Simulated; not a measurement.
# Ti2GeC: one candidate structure, part 3 of 4

Where does Ti2GeC go from the start given, layered alpha-NaFeO2 type (R-3m, No. 166)?

DFT PBEsol, scalar-relativistic, plane waves, PAW. Earlier steps stand in the parts before.

## (4) The relaxation


input.yaml

```yaml
crystal:
  lattice:
    - [1.5312216034, 0.8840512049, 6.4495580096]
    - [-1.5312216034, 0.8840512049, 6.4495580096]
    - [0.0, -1.7681024098, 6.4495580096]
  atoms:
    - { symbol: Ti, position: [0.2741247377, 0.2741247377, 0.2741247377] }
    - { symbol: Ti, position: [0.7258752623, 0.7258752623, 0.7258752623] }
    - { symbol: Ge, position: [0.5, 0.5, 0.5] }
    - { symbol: C, position: [0.0, 0.0, 0.0] }
basis:
  ecutwfc: 420
kpoints:
  mp_grid: { grid: [18, 18, 18] }
hamiltonian:
  xc: pbesol
scf:
  occupations: { method: gaussian, width: 0.1 }
output:
  forces: true
  stress: true
  eigenvalues: true
  write_density: true
  write_potential: true
  elf: true
  volumetric_format: npy
relax:
  adjacent_minimum: "off"
  f_tol: 0.01
  max_steps: 80
  cell: { stress_tol: 0.05 }
```

Run with:

```bash
$ dft run input.yaml --threads 1 --pin off --max-ram 2560MiB --backend cpu --events-out ev --progress --plain --runs-dir out
```

Output:

```text
Warning: RAYON_NUM_THREADS=1 ignored (pool sized by the plan → 1); use --threads N
basis.fft_grid_basis auto: the FFT boxes are laid along the combinations [[1, -1, 0], [0, 1, 0], [0, -1, 1]] of the cell's own vectors, 3.062, 6.688 and 3.062 Å long. The dense box has 24×45×24 points. Along the cell's own vectors, as sized, it would have 45×45×45, 3.52 times as many. Of the 12 symmetry operations that the crystal satisfies within crystal.symmetry.tolerance (time reversal apart; of a slab, those that keep its plane) the dense box along the cell's own vectors carries 12, and the one as laid loses 8 of those. basis.fft_grid_basis: typed keeps the cell's own vectors: state it where this run's energies or levels are differenced outside the engine with another run's, or held beside a run that keeps those vectors. Those combinations have planes normal to reciprocal vector 3, as the cell's own vectors have. Each planar average written beside output.write_density, output.write_potential has a row for each plane of the box: 24. The volumetric files lie along those combinations, not along the cell's own vectors: a cube or XSF file states them, and fields.json those of NumPy files.
Engine: dft, aarch64-unknown-linux-gnu
Pseudopotentials: kind: paw
Pseudopotential: Ti, paw, valence charge 12, recommended cutoff 420 eV (normal), Ti.paw
Pseudopotential: Ge, paw, valence charge 14, recommended cutoff 420 eV (normal), Ge.paw
Pseudopotential: C, paw, valence charge 4, recommended cutoff 420 eV (normal), C.paw
Functional definition: PBEsol
  exchange = pbesol_x
  correlation = pbesol_c
Crystal: 4 atoms, lattice volume = 52.384 Å³
Basis set: ecut = 420 eV, 993 PW (Γ), FFT grids on a1−a2, a2, −a2+a3, exchange–correlation on 48×90×48 points (8 copies of the dense FFT grid, shifted against one another)
Bands: 26, of which v1, the nominal top of the filled ones, is band 21 counted from 1 (20 counted from 0)
Symmetry: 12 space group operations
Space group: R-3m (ITA 166), of the structure as read, at distance tolerance 3.7e-5 Å
k-points: 580 of 5832
Non-local potential: Ti, projectors of the file, l = 0: 3, l = 1: 2, l = 2: 3, l = 3: 1
Non-local potential: Ge, projectors of the file, l = 0: 2, l = 1: 2, l = 2: 3, l = 3: 1
Non-local potential: C, projectors of the file, l = 0: 2, l = 1: 2, l = 2: 1
PAW form: soft (Blöchl's): semilocal exchange-correlation on the pseudo side does not see the compensation charge
PAW frozen core: Ti, regenerated for the run's functional, and the local potential with it (the file was generated under x = pbe(κ = 0.804, μ = 0.2195149727645171), c = pbe(β = 0.06672455060314922))
PAW frozen core: Ge, regenerated for the run's functional, and the local potential with it (the file was generated under x = pbe(κ = 0.804, μ = 0.2195149727645171), c = pbe(β = 0.06672455060314922))
PAW frozen core: C, regenerated for the run's functional, and the local potential with it (the file was generated under x = pbe(κ = 0.804, μ = 0.2195149727645171), c = pbe(β = 0.06672455060314922))
PAW one-centre angular grid: Ti, 590 points (default); XC on 64 Gauss nodes
PAW one-centre angular grid: Ge, 590 points (default); XC on 64 Gauss nodes
PAW one-centre angular grid: C, 110 points (default); XC on 64 Gauss nodes
Initial density: superposition of atomic densities (neutral atoms: chi_scale 0, normalization atom), corrected by the library's trained network
Initial wavefunctions: pseudopotential atomic-orbital guess
Functional: x = pbesol(κ = 0.804, μ = 0.12345679012345678), c = pbesol(β = 0.046)
SCF iter   1: F=—  HF=-9451.316826 eV  |F-HF|=—  |Δ(HF+E_count)|=         —  Δρ=5.55e-3  dr2=1.16e-2  ethr=1.77e-3  ⟨swp⟩=5.0  Hψ=52867  notcnv=0
preconditioner: auto → Kerker (q_TF=auto, 2.630 Å⁻¹)  [metal: Δε(μ)=0.001 eV  Ē_g=13.862 eV  σ=0.100 eV  W_gap=0.01  n_scr=16 (ndim 8)  ℏωp=26.2 eV  f_vac=0.000  D(μ)=2.24/eV (n_scr^D=22)]
SCF iter   2: F=—  HF=-9451.313891 eV  |F-HF|=—  |Δ(HF+E_count)|=   2.94e-3  Δρ=2.76e-3  dr2=2.99e-3  ethr=2.77e-5  ⟨swp⟩=2.9  Hψ=30597  notcnv=0  defer=3
SCF iter   3: F=—  HF=-9451.313217 eV  |F-HF|=—  |Δ(HF+E_count)|=   6.74e-4  Δρ=6.54e-4  dr2=2.81e-4  ethr=7.13e-6  ⟨swp⟩=2.0  Hψ=19458  notcnv=0  defer=3
SCF iter   4: F=—  HF=-9451.313156 eV  |F-HF|=—  |Δ(HF+E_count)|=   6.11e-5  Δρ=2.84e-4  dr2=8.53e-5  ethr=6.69e-7  ⟨swp⟩=2.0  Hψ=17747  notcnv=0  defer=3
SCF iter   5: F=—  HF=-9451.313102 eV  |F-HF|=—  |Δ(HF+E_count)|=   5.34e-5  Δρ=1.21e-4  dr2=1.91e-5  ethr=2.03e-7  ⟨swp⟩=2.0  Hψ=21784  notcnv=0  defer=3
SCF iter   6: F=—  HF=-9451.313099 eV  |F-HF|=—  |Δ(HF+E_count)|=   3.86e-6  Δρ=3.11e-5  dr2=1.25e-6  ethr=4.55e-8  ⟨swp⟩=2.1  Hψ=17488  notcnv=0  defer=3
SCF iter   7: F=-9451.313098 eV  HF=-9451.313098 eV  |F-HF|=1.69e-8  |Δ(HF+E_count)|=   1.75e-7  Δρ=8.03e-6  dr2=3.39e-8  ethr=2.38e-10  ⟨swp⟩=7.4  Hψ=88278  notcnv=0
SCF 1 converged in 7 iterations: F = -9451.313098 eV  dr2 = 3.39e-8
relax step   1: F+E_penalty+E_count = -9451.31309835 eV  Δ(F+E_penalty+E_count) = +0.000e0 eV  max|allowed force component| = 8.052e-2 eV/Å  Δτ_max = 0.0000 Å  P = +0.136 GPa  Ω = 52.384 Å³  (7 SCF iters, dr2 threshold 1.00e-7 eV, accepted)
Crystal: 4 atoms, lattice volume = 52.544 Å³
Basis set: ecut = 420 eV, 1011 PW (Γ), FFT grids on a1−a2, a2, −a2+a3, exchange–correlation on 48×90×48 points (8 copies of the dense FFT grid, shifted against one another)
Initial density: handed on by an earlier stage of this run
Initial wavefunctions: those handed on with the density
iter 1 solved again at ethr=2.04e-6 eV; its pass at ethr=3.10e-3 eV (dr2=8.58e-4 eV) is discarded
SCF iter   1: F=—  HF=-9451.314487 eV  |F-HF|=—  |Δ(HF+E_count)|=         —  Δρ=9.43e-4  dr2=9.13e-4  ethr=2.04e-6  ⟨swp⟩=2.0  Hψ=78180  notcnv=0
preconditioner: auto → Kerker (q_TF=auto, 2.628 Å⁻¹)  [metal: Δε(μ)=0.002 eV  Ē_g=13.848 eV  σ=0.100 eV  W_gap=0.01  n_scr=16 (ndim 8)  ℏωp=26.1 eV  f_vac=0.000  D(μ)=2.32/eV (n_scr^D=22)]
SCF iter   2: F=—  HF=-9451.314393 eV  |F-HF|=—  |Δ(HF+E_count)|=   9.38e-5  Δρ=4.97e-4  dr2=3.52e-4  ethr=2.04e-6  ⟨swp⟩=1.1  Hψ=15134  notcnv=0
SCF iter   3: F=—  HF=-9451.314310 eV  |F-HF|=—  |Δ(HF+E_count)|=   8.35e-5  Δρ=8.73e-5  dr2=2.01e-5  ethr=8.38e-7  ⟨swp⟩=2.0  Hψ=16943  notcnv=0
SCF iter   4: F=—  HF=-9451.314305 eV  |F-HF|=—  |Δ(HF+E_count)|=   4.15e-6  Δρ=4.12e-5  dr2=1.12e-6  ethr=4.78e-8  ⟨swp⟩=2.0  Hψ=16940  notcnv=0
iter 5 did not close the SCF: its close was put off for the readings that it lacked (scf_convergence_deferred on its scf_iter line)
SCF iter   5: F=-9451.314305 eV  HF=-9451.314305 eV  |F-HF|=8.98e-8  |Δ(HF+E_count)|=   2.17e-7  Δρ=1.62e-5  dr2=1.29e-7  ethr=2.66e-9  ⟨swp⟩=2.8  Hψ=27592  notcnv=0
SCF iter   6: F=-9451.314305 eV  HF=-9451.314305 eV  |F-HF|=4.46e-9  |Δ(HF+E_count)|=   2.45e-8  Δρ=3.76e-6  dr2=7.74e-9  ethr=3.06e-10  ⟨swp⟩=5.1  Hψ=87916  notcnv=0
the search or the solves at the SCF's close seem to have found levels that the self-consistency loop had missed (the run counts 1). By its estimate they hold under 1e-12 electrons; where the run keeps them, the occupations were computed again with them
SCF 2 converged in 6 iterations: F = -9451.314305 eV  dr2 = 7.74e-9
relax step   2: F+E_penalty+E_count = -9451.31430519 eV  Δ(F+E_penalty+E_count) = -1.207e-3 eV  max|allowed force component| = 2.179e-2 eV/Å  Δτ_max = 0.0057 Å  P = -0.215 GPa  Ω = 52.544 Å³  energy of the carried Pulay correction = -1.133e-4 eV  (6 SCF iters, dr2 threshold 4.00e-7 eV, accepted)
Crystal: 4 atoms, lattice volume = 52.478 Å³
Basis set: ecut = 420 eV, 1005 PW (Γ), FFT grids on a1−a2, a2, −a2+a3, exchange–correlation on 48×90×48 points (8 copies of the dense FFT grid, shifted against one another)
iter 1 solved again at ethr=7.53e-7 eV; its pass at ethr=3.10e-3 eV (dr2=3.16e-4 eV) is discarded
SCF iter   1: F=—  HF=-9451.314477 eV  |F-HF|=—  |Δ(HF+E_count)|=         —  Δρ=3.86e-4  dr2=3.12e-4  ethr=7.53e-7  ⟨swp⟩=1.0  Hψ=64206  notcnv=0
preconditioner: auto → Kerker (q_TF=auto, 2.629 Å⁻¹)  [metal: Δε(μ)=0.001 eV  Ē_g=13.853 eV  σ=0.100 eV  W_gap=0.01  n_scr=16 (ndim 8)  ℏωp=26.1 eV  f_vac=0.000  D(μ)=2.33/eV (n_scr^D=22)]
SCF iter   2: F=—  HF=-9451.314451 eV  |F-HF|=—  |Δ(HF+E_count)|=   2.56e-5  Δρ=1.78e-4  dr2=1.08e-4  ethr=7.44e-7  ⟨swp⟩=1.6  Hψ=15575  notcnv=0
SCF iter   3: F=—  HF=-9451.314401 eV  |F-HF|=—  |Δ(HF+E_count)|=   5.08e-5  Δρ=5.20e-5  dr2=9.21e-6  ethr=2.58e-7  ⟨swp⟩=2.0  Hψ=17630  notcnv=0
SCF iter   4: F=—  HF=-9451.314399 eV  |F-HF|=—  |Δ(HF+E_count)|=   1.50e-6  Δρ=1.80e-5  dr2=3.08e-7  ethr=2.19e-8  ⟨swp⟩=2.1  Hψ=18866  notcnv=0
iter 5 did not close the SCF: its close was put off for the readings that it lacked (scf_convergence_deferred on its scf_iter line)
SCF iter   5: F=-9451.314399 eV  HF=-9451.314399 eV  |F-HF|=4.28e-8  |Δ(HF+E_count)|=   1.38e-7  Δρ=8.40e-6  dr2=4.28e-8  ethr=7.34e-10  ⟨swp⟩=2.0  Hψ=22590  notcnv=0
SCF iter   6: F=-9451.314399 eV  HF=-9451.314399 eV  |F-HF|=4.45e-9  |Δ(HF+E_count)|=   1.81e-8  Δρ=3.17e-6  dr2=7.04e-9  ethr=1.02e-10  ⟨swp⟩=4.6  Hψ=77713  notcnv=0
the search or the solves at the SCF's close seem to have found levels that the self-consistency loop had missed (the run counts 1). By its estimate they hold under 1e-12 electrons; where the run keeps them, the occupations were computed again with them
SCF 3 converged in 6 iterations: F = -9451.314399 eV  dr2 = 7.04e-9
relax step   3: F+E_penalty+E_count = -9451.31439897 eV  Δ(F+E_penalty+E_count) = -9.377e-5 eV  max|allowed force component| = 5.460e-3 eV/Å  Δτ_max = 0.0008 Å  P = +0.060 GPa  Ω = 52.478 Å³  energy of the carried Pulay correction = -6.684e-5 eV  (6 SCF iters, dr2 threshold 1.90e-7 eV, accepted)
Crystal: 4 atoms, lattice volume = 52.494 Å³
iter 1 solved again at ethr=3.37e-8 eV; its pass at ethr=3.10e-3 eV (dr2=1.42e-5 eV) is discarded
SCF iter   1: F=—  HF=-9451.314421 eV  |F-HF|=—  |Δ(HF+E_count)|=         —  Δρ=8.24e-5  dr2=1.41e-5  ethr=3.37e-8  ⟨swp⟩=1.0  Hψ=64197  notcnv=0
preconditioner: auto → Kerker (q_TF=auto, 2.629 Å⁻¹)  [metal: Δε(μ)=0.000 eV  Ē_g=13.856 eV  σ=0.100 eV  W_gap=0.00  n_scr=16 (ndim 8)  ℏωp=26.1 eV  f_vac=0.000  D(μ)=2.33/eV (n_scr^D=22)]
SCF iter   2: F=—  HF=-9451.314396 eV  |F-HF|=—  |Δ(HF+E_count)|=   2.52e-5  Δρ=3.82e-5  dr2=4.89e-6  ethr=3.35e-8  ⟨swp⟩=1.5  Hψ=15512  notcnv=0
SCF iter   3: F=—  HF=-9451.314392 eV  |F-HF|=—  |Δ(HF+E_count)|=   4.51e-6  Δρ=1.07e-5  dr2=3.89e-7  ethr=1.16e-8  ⟨swp⟩=2.0  Hψ=17608  notcnv=0
SCF iter   4: F=—  HF=-9451.314392 eV  |F-HF|=—  |Δ(HF+E_count)|=   6.15e-8  Δρ=3.78e-6  dr2=1.42e-8  ethr=9.27e-10  ⟨swp⟩=2.5  Hψ=20815  notcnv=0
iter 5 did not close the SCF: its close was put off for the readings that it lacked (scf_convergence_deferred on its scf_iter line)
SCF iter   5: F=-9451.314392 eV  HF=-9451.314392 eV  |F-HF|=2.12e-9  |Δ(HF+E_count)|=   6.39e-9  Δρ=1.83e-6  dr2=2.29e-9  ethr=3.39e-11  ⟨swp⟩=2.0  Hψ=22466  notcnv=0
SCF iter   6: F=-9451.314392 eV  HF=-9451.314392 eV  |F-HF|=1.95e-10  |Δ(HF+E_count)|=  8.17e-10  Δρ=6.68e-7  dr2=3.17e-10  ethr=5.46e-12  ⟨swp⟩=4.0  Hψ=74993  notcnv=0
SCF 4 converged in 6 iterations: F = -9451.314392 eV  dr2 = 3.17e-10
relax step   4: F+E_penalty+E_count = -9451.31439158 eV  Δ(F+E_penalty+E_count) = +7.389e-6 eV  max|allowed force component| = 3.095e-4 eV/Å  Δτ_max = 0.0001 Å  P = -0.002 GPa  Ω = 52.494 Å³  energy of the carried Pulay correction = -7.793e-5 eV  (6 SCF iters, dr2 threshold 9.24e-9 eV, accepted)
Initial wavefunctions: pseudopotential atomic-orbital guess (no wavefunctions were taken with the density)
iter 1 solved again at ethr=1.32e-8 eV; its pass at ethr=3.10e-3 eV (dr2=5.55e-6 eV) is discarded
SCF iter   1: F=—  HF=-9451.314495 eV  |F-HF|=—  |Δ(HF+E_count)|=         —  Δρ=2.42e-4  dr2=6.39e-7  ethr=1.32e-8  ⟨swp⟩=3.0  Hψ=92052  notcnv=0
preconditioner: auto → Kerker (q_TF=auto, 2.629 Å⁻¹)  [metal: Δε(μ)=0.001 eV  Ē_g=13.855 eV  σ=0.100 eV  W_gap=0.00  n_scr=16 (ndim 8)  ℏωp=26.1 eV  f_vac=0.000  D(μ)=2.33/eV (n_scr^D=22)]
SCF iter   2: F=—  HF=-9451.314473 eV  |F-HF|=—  |Δ(HF+E_count)|=   2.21e-5  Δρ=1.23e-4  dr2=1.65e-7  ethr=1.52e-9  ⟨swp⟩=1.0  Hψ=15080  notcnv=0
SCF iter   3: F=—  HF=-9451.314475 eV  |F-HF|=—  |Δ(HF+E_count)|=   1.58e-6  Δρ=6.05e-7  dr2=8.53e-11  ethr=3.92e-10  ⟨swp⟩=1.0  Hψ=15080  notcnv=0
iter 4 did not close the SCF: its close was put off for the readings that it lacked (scf_convergence_deferred on its scf_iter line)
SCF iter   4: F=-9451.314475 eV  HF=-9451.314475 eV  |F-HF|=7.28e-12  |Δ(HF+E_count)|=  1.62e-10  Δρ=2.71e-7  dr2=1.35e-11  ethr=1.00e-12  ⟨swp⟩=2.0  Hψ=22839  notcnv=0
iter 5 did not close the SCF: its close was put off for the readings that it lacked (scf_convergence_deferred on its scf_iter line)
SCF iter   5: F=-9451.314475 eV  HF=-9451.314475 eV  |F-HF|=0.00e0  |Δ(HF+E_count)|=  5.46e-12  Δρ=1.20e-7  dr2=3.82e-12  ethr=1.00e-12  ⟨swp⟩=1.0  Hψ=15080  notcnv=0
iter 6 did not close the SCF: its close was put off for the readings that it lacked (scf_convergence_deferred on its scf_iter line)
SCF iter   6: F=-9451.314475 eV  HF=-9451.314475 eV  |F-HF|=3.64e-12  |Δ(HF+E_count)|=  5.46e-12  Δρ=2.43e-8  dr2=3.17e-13  ethr=1.00e-12  ⟨swp⟩=1.0  Hψ=15080  notcnv=0
iter 7 did not close the SCF: its close was put off for the readings that it lacked (scf_convergence_deferred on its scf_iter line)
SCF iter   7: F=-9451.314475 eV  HF=-9451.314475 eV  |F-HF|=1.82e-12  |Δ(HF+E_count)|=  3.64e-12  Δρ=6.73e-9  dr2=4.41e-14  ethr=1.00e-12  ⟨swp⟩=1.0  Hψ=15080  notcnv=0
SCF iter   8: F=-9451.314475 eV  HF=-9451.314475 eV  |F-HF|=0.00e0  |Δ(HF+E_count)|=  3.64e-12  Δρ=1.92e-9  dr2=3.44e-15  ethr=1.00e-12  ⟨swp⟩=2.4  Hψ=44903  notcnv=0
SCF 5 converged in 8 iterations: F = -9451.314475 eV  dr2 = 3.44e-15
relax step   5: F+E_penalty+E_count = -9451.31447476 eV  Δ(F+E_penalty+E_count) = -8.318e-5 eV  max|allowed force component| = 2.683e-4 eV/Å  Δτ_max = 0.0000 Å  P = +0.000 GPa  Ω = 52.494 Å³  stress off target by 5.72e-3 GPa  SCF on the basis re-selected at this cell (its energy is not comparable with the rows above)  (8 SCF iters)
basis re-selected at this cell: Δ(F+E_penalty+E_count) = -8.318e-5 eV, ΔP = +0.002 GPa vs the last step (what re-selecting the basis moved, of the pressure what is left beyond the Pulay correction that the steps carried, after the strain that the cell walked since its last selection, with what the two solves' SCF thresholds leave and, on support functions, any second-order correction that the steps lacked; it is no measure of the basis error at this ecutwfc). This SCF's stress stands 5.72e-3 GPa from its target on what of the cell is left free (relax.cell.stress_tol is 5.00e-2 GPa) and its largest allowed force component is 2.68e-4 eV/Å (relax.f_tol is 1.00e-2 eV/Å): within both
SCF converged after 8 iterations
Free energy (F): -9451.314475 eV
Harris-Foulkes:  -9451.314475 eV  (|F-HF|=0.00e0)
Internal energy: -9451.302830 eV  (E = F + TS)
E sigma→0 (E₀):  -9451.308652 eV
Entropy (-TS):   -0.011645 eV (-2.911 meV/atom)
Fermi energy:    14.453864 eV
--- Per-component energies (eV) ---
  E_band       = -335.148336
  E_kinetic    = 750.860643
  E_local      = -3605.306545  (includes V_loc(G=0)·N_el)
  E_nonlocal   = 462.363164
  E_hartree    = 1543.989398
  E_xc         = -320.440362
  E_vxc        = -372.872278  (∫ρ·V_xc dr)
  E_paw        = -4117.660416  (= ΣΔE_a)
  E_vpaw       = -658.172776  (= ΣTr[D̂ρ^β])
  E_aug_tail   = 0.000658  (compensation charges beyond the density's cutoff)
  E_ewald      = -4166.327176
  E_core_change = 1.217805  (= ΣΔE_core)
  E_smearing   = -0.011645  (= −TS)
  E_closure    = 0.000000  (closes the sum)
  Σ components = -9451.314475   (vs F -9451.314475, Δ=0.00e0)
--- Forces (eV/Å), atoms counted from 1 ---
  atom   1  Ti     0.00000000     0.00000000    -0.00026834
  atom   2  Ti    -0.00000000    -0.00000000     0.00026834
  atom   3  Ge     0.00000000    -0.00000000    -0.00000000
  atom   4  C      0.00000000     0.00000000    -0.00000000
  max |Σ_I F_I| component: 1.45e-28 eV/Å
--- Stress (GPa, compression-positive) ---
       -0.002194      -0.000000       0.000000
       -0.000000      -0.002194       0.000000
        0.000000       0.000000       0.005720
  P = ⅓ Tr σ = 0.0004 GPa (0.004 kbar)
--- Band table (eV; the first three rows and the last of 580) ---
  k-point 0: bands = ["-42.2304", "-42.1563", "-18.8687", "-18.4645", "-18.4195", "-18.4195", "-18.3681", "-18.3681", "-10.1512", "-10.1512", "-10.0140", "-10.0117", "-10.0117", "2.1400", "3.9851", "8.1745", "11.6623", "11.6623", "12.2472", "14.3636", "14.8391", "14.8391", "15.7994", "15.7994", "16.6621", "16.6621"]
  k-point 1: bands = ["-42.2284", "-42.1552", "-18.8652", "-18.4726", "-18.4243", "-18.4237", "-18.3781", "-18.3691", "-10.1516", "-10.1490", "-10.0128", "-10.0126", "-10.0119", "2.2041", "4.0115", "8.2507", "11.5800", "11.6748", "12.2411", "14.3637", "14.7439", "14.8722", "15.7111", "15.7696", "16.6780", "16.6826"]
  k-point 2: bands = ["-42.2225", "-42.1524", "-18.8553", "-18.5011", "-18.4355", "-18.4337", "-18.4058", "-18.3724", "-10.1526", "-10.1426", "-10.0160", "-10.0127", "-10.0085", "2.3928", "4.0916", "8.4704", "11.3414", "11.7065", "12.2488", "14.3421", "14.4889", "14.9568", "15.4837", "15.7332", "16.7116", "16.7127"]
  k-point 579: bands = ["-42.2302", "-42.1565", "-18.8614", "-18.4725", "-18.4189", "-18.4189", "-18.3686", "-18.3686", "-10.1512", "-10.1512", "-10.0138", "-10.0117", "-10.0117", "2.8657", "2.9206", "9.4253", "10.8488", "11.6968", "11.6968", "14.6673", "14.8334", "14.8334", "15.6353", "15.6353", "16.5868", "16.5868"]
--- Relaxed structure (4 steps of the walk, 4 accepted, 1 SCFs on fresh bases) ---
  F+E_penalty+E_count = -9451.31447476 eV   max|allowed force component| = 2.683e-4 eV/Å   (the final SCF, on the basis selected at the relaxed cell)
  cell:  # Å, volume = 52.4940 Å³
    - [1.528625024594708, 0.8825520694397534, 6.485107782701796]
    - [-1.528625024594708, 0.8825520694397534, 6.485107782701796]
    - [-2.660967491380877e-33, -1.7651041388795068, 6.485107782701796]
  atoms:
    - { symbol: Ti, position: [0.27445128114515255, 0.27445128114515255, 0.27445128114515255] }
    - { symbol: Ti, position: [0.7255487188548474, 0.7255487188548474, 0.7255487188548474] }
    - { symbol: Ge, position: [0.49999999999999994, 0.49999999999999994, 0.49999999999999994] }
    - { symbol: C, position: [2.5565950434650504e-20, 2.5565950434650573e-20, 2.556595043465061e-20] }
```

Wall time 4.2 min (1 thread of Arm Neoverse V1, shared host); peak memory 0.88 GiB.

The steps of the relaxation:

```csv
step,E - E(step 1) (eV/cell),largest force component (eV/Å),pressure (GPa),volume (Å³)
1,0.0000,0.0805,0.14,52.38
2,-0.0012,0.0218,-0.21,52.54
3,-0.0013,0.0055,0.06,52.48
4,-0.0013,0.0003,0.00,52.49
5,-0.0014,0.0003,0.00,52.49
```

Step 1 is the start. Step 5 repeats the geometry before it on a plane-wave basis chosen anew for that cell, so its energy need not be comparable with the rows above.

Lengths and angles in the start's conventional setting:

|  | before | after | change |
| --- | --- | --- | --- |
| a (Å) | 3.062 | 3.057 | -0.2 % |
| b (Å) | 3.062 | 3.057 | -0.2 % |
| c (Å) | 19.349 | 19.455 | +0.6 % |
| volume (Å³/atom) | 13.10 | 13.12 | +0.2 % |
| shortest distance (Å) | 2.107 | 2.104 | -0.1 % |
| space group (0.01 Å) | R-3m | R-3m | same |

The run keeps the 12 symmetry operations of the start, so it could not have lowered the symmetry.

Axes a, b and c in the maps are those of this run's conventional cell (a, b, c = 3.057, 3.057, 19.455 Å).

Density in a lattice plane of the grid's cell (edges 3.06 and 19.46 Å, at 0.000 of the third edge), which holds Ti and Ge and C.

Ten even steps from ' ' (0.11 e/Å³) to '@' (56.56 e/Å³):
```
            
            
            
            
..          
            
            
            
            
@@          
            
            
            
            
..          
            
            
            
            
            
```
Columns run along the first of these edges and rows up along the second, over one cell in 6 and 20 even steps from the bottom left corner. Atoms in the plane (fractional): Ti at (0.00, 0.27), Ti at (0.00, 0.73), Ge at (0.00, 0.50), C at (0.00, 0.00).

ELF in the same plane.

Values, 12 rows by 6 columns:
```
0.31 0.19 0.10 0.15 0.10 0.19
0.28 0.36 0.37 0.36 0.37 0.36
0.59 0.57 0.10 0.26 0.10 0.57
0.11 0.22 0.61 0.72 0.61 0.22
0.57 0.33 0.10 0.12 0.10 0.33
0.04 0.13 0.37 0.34 0.37 0.13
0.57 0.33 0.10 0.12 0.10 0.33
0.11 0.22 0.61 0.72 0.61 0.22
0.59 0.57 0.10 0.26 0.10 0.57
0.28 0.36 0.37 0.36 0.37 0.36
0.31 0.19 0.10 0.15 0.10 0.19
0.01 0.66 0.62 0.23 0.62 0.66
```
Columns run along the first of these edges and rows up along the second, over one cell in 6 and 12 even steps from the bottom left corner. Atoms in the plane (fractional): Ti at (0.00, 0.27), Ti at (0.00, 0.73), Ge at (0.00, 0.50), C at (0.00, 0.00).

Both are smooth fields of the valence electrons: close to the nuclei they are not physical.

Maxima of ELF outside the ion cores: 0.79 in the shell around C, 0.7 Å from C; 0.79 beside C, off the lines to its neighbours, 0.8 Å from C; 0.75 beside Ge, off the lines to its neighbours, 1.3 Å from Ge.

(Continued in part 4 of 4.)
